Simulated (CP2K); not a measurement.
# CH4F2NSi (SMILES F[C](F)N[SiH3]) at PM6

What is the vertical doublet–quartet gap of CH4F2NSi at PM6? 

Program for the calculation: CP2K 2026.2.

2 further runs of the same task are left out: 1 that didn't finish, 1 set aside as unsound or not needed.

## 1. The system as given

The species is CH4F2NSi (9 atoms), meant as a doublet with charge 0. As SMILES, `F[C](F)N[SiH3]`. Geometry: relaxed at GFN2-xTB. This is one conformer, not always the lowest.

Bond lengths: F1–C2 1.357 Å, C2–F3 1.349 Å, C2–N4 1.362 Å, N4–Si5 1.750 Å, N4–H6 1.007 Å, Si5–H7 1.460 Å, Si5–H8 1.459 Å, Si5–H9 1.462 Å. Some angles: F1–C2–F3 108.8°, F1–C2–N4 116.3°, F3–C2–N4 115.0°, C2–N4–Si5 124.9°, C2–N4–H6 112.5°, Si5–N4–H6 122.4°, N4–Si5–H7 107.0°, N4–Si5–H8 101.3°, N4–Si5–H9 109.8°, H7–Si5–H8 113.8°.

## 2. Energy and forces at PM6

File molecule.xyz:

```xyz
9

F     -2.065190    -0.657970     1.450360
C     -1.361460     0.165990     0.633080
F     -0.847590     1.173980     1.368110
N     -0.481600    -0.433110    -0.216260
Si     1.117170     0.172280    -0.592650
H     -0.812590    -1.323950    -0.548640
H      0.949790     1.530620    -1.102020
H      1.554300    -0.785570    -1.602840
H      1.947150     0.157740     0.610860
```

File gas.inp:

```
&force_eval
 method QUICKSTEP
 &dft
  multiplicity 2
  lsd T
  &qs
   method PM6
   eps_default 1.0E-10
   &se
    &coulomb
     cutoff [angstrom] 50
     rc_range [angstrom] 0
    &end
    &exchange
     cutoff [angstrom] 50
     rc_range [angstrom] 0
    &end
   &end
  &end
  &poisson
   periodic NONE
   poisson_solver ANALYTIC
  &end
  &scf
   scf_guess ATOMIC
   eps_scf 1.0E-06
   max_scf 100
   added_mos 2
   &diagonalization
    algorithm STANDARD
   &end
   &mixing
    method DIRECT_P_MIXING
    alpha 0.4
   &end
  &end
  &print
   &moments
    periodic F
    reference COM
    max_moment 1
   &end
   &mo ON
    energies T
    occupation_numbers T
    ndigits 6
    &each
     qs_scf 0
    &end
    add_last NUMERIC
   &end
   &hirshfeld OFF
   &end
  &end
 &end
 &subsys
  &cell
   abc 20 18.9 19.1
   periodic NONE
  &end
  &topology
   coord_file_name molecule.xyz
   coord_file_format XYZ
   &center_coordinates
   &end
  &end
 &end
 &print
  &forces ON
  &end
 &end
&end

&global
 project_name gas
 run_type ENERGY_FORCE
 print_level MEDIUM
&end
```

Launch:

```sh
$ OMP_NUM_THREADS=1 cp2k.psmp -i gas.inp > gas.out 2>&1
```

What it wrote (excerpt; [...] marks lines left out):

```text
CP2K| version string:                                       CP2K version 2026.2
[...]
 GLOBAL| Method name                                                        CP2K
[...]
 GLOBAL| Run type                                                   ENERGY_FORCE
[...]
                             - Atoms:                                          9
[...]
                             - Spherical basis functions:                     29
[...]
 Number of electrons:                                                         16
[...]
     1 P_Mix/Diag. 0.40E+00    0.0     0.36066429       -44.4927205403 -4.45E+01
[...]
    18 DIIS/Diag.  0.44E-06    0.0     0.00000061       -50.3950097074 -3.60E-11
  *** SCF run converged in    18 steps ***
  Core-core repulsion energy [eV]:                           2266.02588339856538
  Core Hamiltonian energy [eV]:                             -2257.43046580456030
  Two-electron integral energy [eV]:                        -2759.82674239345442
  Electronic energy [eV]:                                   -3637.34383700128774
  Total energy [eV]:                                        -1371.31795360272190
  Atomic reference energy [eV]:                              1367.57088271191378
  Heat of formation [kcal/mol]:                               -86.40951435320569
[...]
 SE_DIPOLE| Moment [Debye]         -1.55936395       1.24056645       1.66419431
 SE_DIPOLE| Derivative [a.u.]       0.00000000       0.00000000       0.00000000
 ENERGY| Total FORCE_EVAL ( QS ) energy [hartree]            -50.395009707397833
 FORCES| Atomic forces [hartree/bohr]
 FORCES|   Atom     x               y               z               |f|
 FORCES|      1  1.01168568E-02  2.26369963E-02 -1.13395980E-02   2.72648286E-02
 FORCES|      2 -1.45580905E-02  1.17899280E-02  4.49908072E-02   4.87351324E-02
 FORCES|      3 -1.77274914E-02 -1.66025386E-02 -5.82779280E-03   2.49774180E-02
 FORCES|      4 -1.20559057E-03 -1.16688315E-02 -5.41397289E-03   1.29199915E-02
 FORCES|      5  1.08700283E-02  5.98718454E-03 -6.03931045E-03   1.38013465E-02
 FORCES|      6 -2.44329096E-03 -1.48634055E-02 -1.03535642E-02   1.82780410E-02
 FORCES|      7  4.08149068E-03  3.93571041E-03 -2.68900935E-03   6.27528118E-03
 FORCES|      8  6.56499503E-03 -1.23152101E-03 -4.13404529E-03   7.85532521E-03
 FORCES|      9  4.30109250E-03  1.64773572E-05  8.06485733E-04   4.37608128E-03
 FORCES| Sum     2.91433544E-16 -4.12864187E-16 -4.02455846E-16
 FORCES| Total atomic force                                       6.46034872E-16
[...]
```

Wall time 0.24 s (1 thread of Arm Neoverse V2, shared host).

## 3. The quartet, same level

molecule.xyz is that of step 2.

File gas.inp:

```
&GLOBAL
  PROJECT gas
  RUN_TYPE ENERGY_FORCE
  PRINT_LEVEL MEDIUM
&END GLOBAL

&FORCE_EVAL
  METHOD QS
  &DFT
    CHARGE 0
    MULTIPLICITY 4
    UNRESTRICTED_KOHN_SHAM T
    &QS
      METHOD PM6
      EPS_DEFAULT 1.0E-10
      &SE
        &COULOMB
          CUTOFF [angstrom] 50
          RC_RANGE [angstrom] 0
        &END COULOMB
        &EXCHANGE
          CUTOFF [angstrom] 50
          RC_RANGE [angstrom] 0
        &END EXCHANGE
      &END SE
    &END QS
    &POISSON
      PERIODIC NONE
      POISSON_SOLVER ANALYTIC
    &END POISSON
    &SCF
      SCF_GUESS ATOMIC
      EPS_SCF 1.0E-06
      MAX_SCF 50
      &OT ON
        MINIMIZER DIIS
        PRECONDITIONER FULL_SINGLE_INVERSE
      &END OT
      &OUTER_SCF
        EPS_SCF 1.0E-06
        MAX_SCF 10
      &END OUTER_SCF
    &END SCF
    &PRINT
      &MOMENTS
        PERIODIC F
        REFERENCE COM
        MAX_MOMENT 1
      &END MOMENTS
      &MO_CUBES
        NLUMO 5
        NHOMO -1
        WRITE_CUBE F
      &END MO_CUBES
      &HIRSHFELD OFF
      &END HIRSHFELD
    &END PRINT
  &END DFT
  &SUBSYS
    &CELL
      ABC [angstrom] 20 18.9 19.1
      PERIODIC NONE
    &END CELL
    &TOPOLOGY
      COORD_FILE_NAME molecule.xyz
      COORD_FILE_FORMAT XYZ
      &CENTER_COORDINATES
      &END CENTER_COORDINATES
    &END TOPOLOGY
  &END SUBSYS
  &PRINT
    &FORCES ON
    &END FORCES
  &END PRINT
&END FORCE_EVAL
```

Launch:

```sh
$ OMP_NUM_THREADS=1 cp2k.psmp -i gas.inp -o gas.out
```

What it wrote (excerpt; [...] marks lines left out):

```text
CP2K| version string:                                       CP2K version 2026.2
[...]
 GLOBAL| Method name                                                        CP2K
[...]
 GLOBAL| Run type                                                   ENERGY_FORCE
[...]
                             - Atoms:                                          9
[...]
                             - Spherical basis functions:                     29
[...]
 Number of electrons:                                                         17
[...]
     1 OT DIIS     0.80E-01    0.0     0.16326317       -44.9603844414 -4.50E+01
[...]
    48 OT DIIS     0.80E-01    0.0     0.00000092       -50.2253965647 -6.42E-10
  *** SCF run converged in    48 steps ***
  Core-core repulsion energy [eV]:                           2266.02588339856538
  Core Hamiltonian energy [eV]:                             -2235.82645845665729
  Two-electron integral energy [eV]:                        -2793.80394042540775
  Electronic energy [eV]:                                   -3632.72842866936071
  Total energy [eV]:                                        -1366.70254527079555
  Atomic reference energy [eV]:                              1367.57088271191378
  Heat of formation [kcal/mol]:                                20.02433868166435
[...]
 ENERGY| Total FORCE_EVAL ( QS ) energy [hartree]            -50.225396565245745
 FORCES| Atomic forces [hartree/bohr]
 FORCES|   Atom     x               y               z               |f|
 FORCES|      1  1.34746050E-02  2.87189622E-02 -1.55335281E-02   3.53218666E-02
 FORCES|      2 -6.10699684E-02  5.16844513E-02  1.15584958E-01   1.40572779E-01
 FORCES|      3 -2.76482802E-02 -1.95373423E-02 -1.05100891E-02   3.54485136E-02
 FORCES|      4  4.54911078E-03 -5.69971254E-02 -4.57402419E-02   7.32225132E-02
 FORCES|      5  5.31626615E-02  1.25631293E-02 -2.02079929E-02   5.82448605E-02
 FORCES|      6 -3.48567147E-03 -2.39257782E-02 -1.77309193E-02   2.99829663E-02
 FORCES|      7  4.50200879E-04  1.17265265E-02 -5.76666070E-03   1.30754916E-02
 FORCES|      8  1.30176745E-02 -3.28242360E-03 -9.94225302E-03   1.67057640E-02
 FORCES|      9  7.54966744E-03 -9.50399765E-04  9.84672687E-03   1.24442263E-02
 FORCES| Sum    -8.67361738E-16  4.96130914E-16 -7.63278329E-16
 FORCES| Total atomic force                                       1.25740052E-15
[...]
```

It took 1.4 s on 1 thread of Arm Neoverse V2, shared host.

## 4. What came out

At PM6:

| quantity | value |
| --- | --- |
| doublet: total energy | -50.39501 Eh |
| doublet: dipole moment | 2.60 D |
| doublet: HOMO energy (highest over α and β) | -9.41 eV |
| doublet: LUMO energy (lowest over α and β) | -0.73 eV |
| doublet: heat of formation at this unrelaxed shape | -86.4 kcal/mol |
| doublet: largest force on an atom | 2.506 eV/Å |
| quartet: total energy | -50.22540 Eh |
| quartet: dipole moment | 1.86 D |
| quartet: heat of formation at this unrelaxed shape | 20.0 kcal/mol |
| quartet: largest force on an atom | 7.229 eV/Å |
| vertical energy of the quartet above the doublet | 4.615 eV |

**Reading.** At this shape the quartet lies 4.62 eV (106 kcal/mol) above the doublet. The largest force (doublet) is 2.51 eV/Å: the shape isn't a stationary point for this species at this level.
